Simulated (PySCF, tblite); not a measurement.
# C4H14OSeSi2: geometry, infrared bands and NMR shifts

What infrared bands and NMR shifts should C4H14OSeSi2 (`C[C@](O)(C[SiH3])C[SiH2][SeH]`) show?

Computed with tblite 0.8.0 and PySCF 2.14.0, with density-fitted response routines of our own, on a single molecule in the gas phase. Atoms count from 0, in the outputs and in this text.

## 1. The molecule as given

22 atoms, charge 0, multiplicity 1; geometry from: force field or distance geometry start.

Bonds of the start (Å): C0–C1 1.51, C1–O2 1.41, C1–C3 1.51, C3–Si4 1.86, C1–C5 1.49, C5–Si6 1.85, Si6–Se7 2.31, C0–H8 1.12, C0–H9 1.10, C0–H10 1.10, O2–H11 0.99, C3–H12 1.09, C3–H13 1.13, Si4–H14 1.46, Si4–H15 1.46, Si4–H16 1.47, C5–H17 1.12, C5–H18 1.12, Si6–H19 1.46, Si6–H20 1.48, Se7–H21 1.53.

## 2. Optimising the geometry with GFN2-xTB

The job: settings as JSON, then the geometry in Å.

```
{"job": {"kind": "relax", "xc": "GFN2-xTB", "basis": "xTB"}, "charge": 0, "multiplicity": 1}
C     -0.955700    -1.801200    -0.678500
C     -0.619300    -0.499900     0.017300
O     -0.751700    -0.747100     1.395100
C     -1.629600     0.527300    -0.450400
Si    -1.358900     2.192000     0.332600
C      0.726600     0.046500    -0.333900
Si     2.164200    -1.056200     0.043800
Se     4.020700     0.306200    -0.087600
H     -2.076200    -1.813700    -0.748300
H     -0.594900    -1.795000    -1.712400
H     -0.681100    -2.689400    -0.090000
H      0.123100    -0.662200     1.840000
H     -1.617200     0.582700    -1.539000
H     -2.624900     0.122300    -0.105100
H     -1.375000     2.062800     1.791200
H     -0.132800     2.838100    -0.124300
H     -2.496200     3.038200    -0.071800
H      0.784600     0.304700    -1.419700
H      0.890600     1.006100     0.228700
H      2.364500    -2.133300    -0.924300
H      2.146700    -1.531400     1.444400
H      3.682100     1.722000     0.389800
```

Command:

```
OMP_NUM_THREADS=1 python probes_run.py task.json out
```

One launch serves the whole session: the jobs run in the order shown.

Standard output:

```text
step      E/eV     max force
  0    -718.48240    1.546
  1    -718.65756    0.980
  2    -718.72205    0.656
  3    -718.77491    0.579
  4    -718.82152    0.880
  5    -718.86192    0.778
  6    -718.89000    0.361
  7    -718.90707    0.289
  8    -718.92595    0.439
  9    -718.94204    0.500
 10    -718.95846    0.420
 11    -718.97088    0.241
 12    -718.97760    0.200
 13    -718.98337    0.246
 14    -718.99102    0.259
 15    -718.99750    0.164
 16    -719.00233    0.144
 17    -719.00581    0.155
 18    -719.00927    0.152
 19    -719.01370    0.139
 20    -719.01902    0.200
 21    -719.02498    0.213
 22    -719.03215    0.269
 23    -719.04084    0.267
 24    -719.04899    0.195
 25    -719.05476    0.160
 26    -719.05897    0.161
 27    -719.06217    0.253
 28    -719.06600    0.286
 29    -719.07065    0.152
 30    -719.07766    0.165
 31    -719.08046    0.179
 32    -719.08685    0.138
 33    -719.08972    0.135
 34    -719.09239    0.144
 35    -719.09527    0.131
 36    -719.09857    0.158
 37    -719.10114    0.100
 38    -719.10302    0.133
 39    -719.10442    0.093
 40    -719.10565    0.091
 41    -719.10716    0.076
 42    -719.10886    0.082
 43    -719.10994    0.088
 44    -719.11101    0.073
 45    -719.11207    0.068
 46    -719.11311    0.054
 47    -719.11381    0.050
 48    -719.11423    0.046
 49    -719.11457    0.046
 50    -719.11499    0.048
 51    -719.11547    0.048
 52    -719.11589    0.047
 53    -719.11613    0.030
 54    -719.11628    0.027
 55    -719.11640    0.025
 56    -719.11652    0.026
 57    -719.11663    0.025
 58    -719.11674    0.019
 59    -719.11683    0.019
 60    -719.11688    0.015
 61    -719.11692    0.016
 62    -719.11696    0.014
 63    -719.11700    0.012
 64    -719.11704    0.012
 65    -719.11707    0.016
 66    -719.11712    0.021
 67    -719.11718    0.020
 68    -719.11724    0.014
 69    -719.11730    0.018
 70    -719.11736    0.019
 71    -719.11743    0.025
 72    -719.11751    0.020
 73    -719.11757    0.016
 74    -719.11763    0.019
 75    -719.11771    0.022
 76    -719.11782    0.029
 77    -719.11793    0.023
 78    -719.11800    0.017
 79    -719.11805    0.016
 80    -719.11812    0.021
 81    -719.11822    0.028
 82    -719.11835    0.027
 83    -719.11846    0.021
 84    -719.11851    0.016
 85    -719.11855    0.014
 86    -719.11860    0.021
 87    -719.11867    0.026
 88    -719.11873    0.025
 89    -719.11879    0.019
 90    -719.11884    0.018
 91    -719.11889    0.017
 92    -719.11895    0.025
 93    -719.11902    0.031
 94    -719.11909    0.031
 95    -719.11916    0.030
 96    -719.11925    0.027
 97    -719.11936    0.026
 98    -719.11950    0.027
 99    -719.11966    0.032
100    -719.11984    0.038
101    -719.12008    0.043
102    -719.12034    0.047
103    -719.12059    0.037
104    -719.12084    0.029
105    -719.12098    0.049
106    -719.12114    0.036
107    -719.12136    0.031
108    -719.12182    0.040
109    -719.12202    0.044
110    -719.12221    0.036
111    -719.12236    0.026
112    -719.12252    0.024
113    -719.12265    0.024
114    -719.12283    0.027
115    -719.12298    0.024
116    -719.12306    0.033
117    -719.12319    0.019
118    -719.12329    0.020
119    -719.12350    0.022
120    -719.12362    0.024
121    -719.12375    0.025
122    -719.12387    0.027
123    -719.12400    0.028
124    -719.12408    0.037
125    -719.12430    0.029
126    -719.12448    0.026
127    -719.12488    0.042
128    -719.12506    0.035
129    -719.12552    0.064
130    -719.12602    0.068
131    -719.12575    0.109
132    -719.12689    0.082
133    -719.12749    0.073
134    -719.12936    0.136
135    -719.13109    0.074
136    -719.13229    0.075
137    -719.12804    0.212
138    -719.13381    0.065
139    -719.13465    0.059
140    -719.13584    0.134
141    -719.13741    0.044
142    -719.13834    0.045
143    -719.14022    0.057
144    -719.14090    0.059
145    -719.14237    0.067
146    -719.14366    0.075
147    -719.14470    0.092
148    -719.14566    0.064
149    -719.14652    0.079
150    -719.14732    0.074
151    -719.14852    0.080
152    -719.15025    0.125
153    -719.15147    0.096
154    -719.15267    0.181
155    -719.15414    0.086
156    -719.15566    0.176
157    -719.15760    0.193
158    -719.15788    0.212
159    -719.16031    0.182
160    -719.16178    0.173
161    -719.16384    0.319
162    -719.16621    0.141
163    -719.16853    0.298
164    -719.17305    0.221
165    -719.17860    0.222
166    -719.18487    0.190
167    -719.14848    1.828
168    -719.19256    0.175
169    -719.19734    0.186
170    -719.20828    0.822
171    -719.21552    0.327
172    -719.22388    0.151
173    -719.23299    0.331
174    -719.23828    0.215
175    -719.24401    0.174
176    -719.24819    0.128
177    -719.25024    0.474
178    -719.25570    0.183
179    -719.25901    0.129
180    -719.26327    0.113
181    -719.26478    0.102
182    -719.26803    0.104
183    -719.26969    0.105
184    -719.27169    0.090
185    -719.27358    0.152
186    -719.27510    0.059
187    -719.27669    0.181
188    -719.27800    0.146
189    -719.27969    0.057
190    -719.28045    0.054
191    -719.28204    0.074
192    -719.28326    0.075
193    -719.28470    0.099
194    -719.28580    0.097
195    -719.28685    0.078
196    -719.28807    0.088
197    -719.28963    0.085
198    -719.29112    0.074
199    -719.29215    0.064
200    -719.29295    0.052
201    -719.29377    0.060
202    -719.29455    0.059
203    -719.29526    0.048
204    -719.29587    0.051
205    -719.29644    0.050
206    -719.29696    0.050
207    -719.29772    0.051
208    -719.29860    0.059
209    -719.29960    0.059
210    -719.30056    0.059
211    -719.30147    0.071
212    -719.30226    0.082
213    -719.30302    0.083
214    -719.30384    0.074
215    -719.30527    0.064
216    -719.30654    0.070
217    -719.30899    0.084
218    -719.31084    0.077
219    -719.31150    0.133
220    -719.31280    0.073
221    -719.31334    0.066
222    -719.31471    0.078
223    -719.31520    0.077
224    -719.31602    0.053
225    -719.31656    0.047
226    -719.31705    0.049
227    -719.31742    0.050
228    -719.31774    0.033
229    -719.31794    0.028
230    -719.31810    0.026
231    -719.31829    0.032
232    -719.31849    0.036
233    -719.31867    0.029
234    -719.31879    0.019
235    -719.31888    0.020
236    -719.31898    0.015
237    -719.31906    0.013
238    -719.31913    0.015
239    -719.31917    0.015
240    -719.31921    0.014
241    -719.31926    0.011
242    -719.31931    0.013
243    -719.31935    0.013
244    -719.31938    0.013
245    -719.31941    0.013
246    -719.31944    0.014
247    -719.31948    0.016
248    -719.31952    0.017
249    -719.31957    0.016
250    -719.31962    0.011
251    -719.31966    0.013
252    -719.31970    0.016
253    -719.31975    0.016
254    -719.31981    0.017
255    -719.31990    0.021
256    -719.32000    0.025
257    -719.32009    0.025
258    -719.32017    0.021
259    -719.32026    0.018
260    -719.32035    0.022
261    -719.32045    0.025
262    -719.32054    0.036
263    -719.32061    0.035
264    -719.32070    0.026
265    -719.32077    0.019
266    -719.32084    0.019
267    -719.32090    0.024
268    -719.32096    0.022
269    -719.32100    0.016
270    -719.32102    0.027
271    -719.32106    0.014
272    -719.32109    0.009
```

Run time: 2.6 s. Hardware: 1 thread of Arm Neoverse V2, shared host; peak memory 0.19 GiB.

The steps of the relaxation: (not every step is listed)

```
step  energy from step 0 (eV)  largest force (eV/Å)
   0                   0.0000                1.5459
   1                  -0.1752                0.9797
   2                  -0.2396                0.6562
   3                  -0.2925                0.5788
   4                  -0.3391                0.8797
   5                  -0.3795                0.7779
   6                  -0.4076                0.3608
   7                  -0.4247                0.2894
   8                  -0.4435                0.4386
  33                  -0.6073                0.1349
  58                  -0.6343                0.0193
  83                  -0.6361                0.0212
 108                  -0.6394                0.0402
 133                  -0.6451                0.0727
 158                  -0.6755                0.2122
 183                  -0.7873                0.1053
 208                  -0.8162                0.0585
 233                  -0.8363                0.0290
 258                  -0.8378                0.0206
 267                  -0.8385                0.0239
 268                  -0.8386                0.0221
 269                  -0.8386                0.0157
 270                  -0.8386                0.0270
 271                  -0.8387                0.0144
 272                  -0.8387                0.0093
```

Close pairs (by a distance rule), those that changed most:

```
   bond  before (Å)  after (Å)  change (Å)
Se7–H21       1.532      1.431      -0.101
 C5–Si6       1.851      1.901      +0.051
 C3–Si4       1.859      1.909      +0.049
 C3–H13       1.129      1.093      -0.036
 C5–H18       1.124      1.090      -0.035
  C0–H8       1.123      1.090      -0.032
  C1–C5       1.494      1.526      +0.031
  C1–O2       1.406      1.436      +0.030
```

The next job starts from the end point, and lists it.

(Continued in part 2 of 2.)
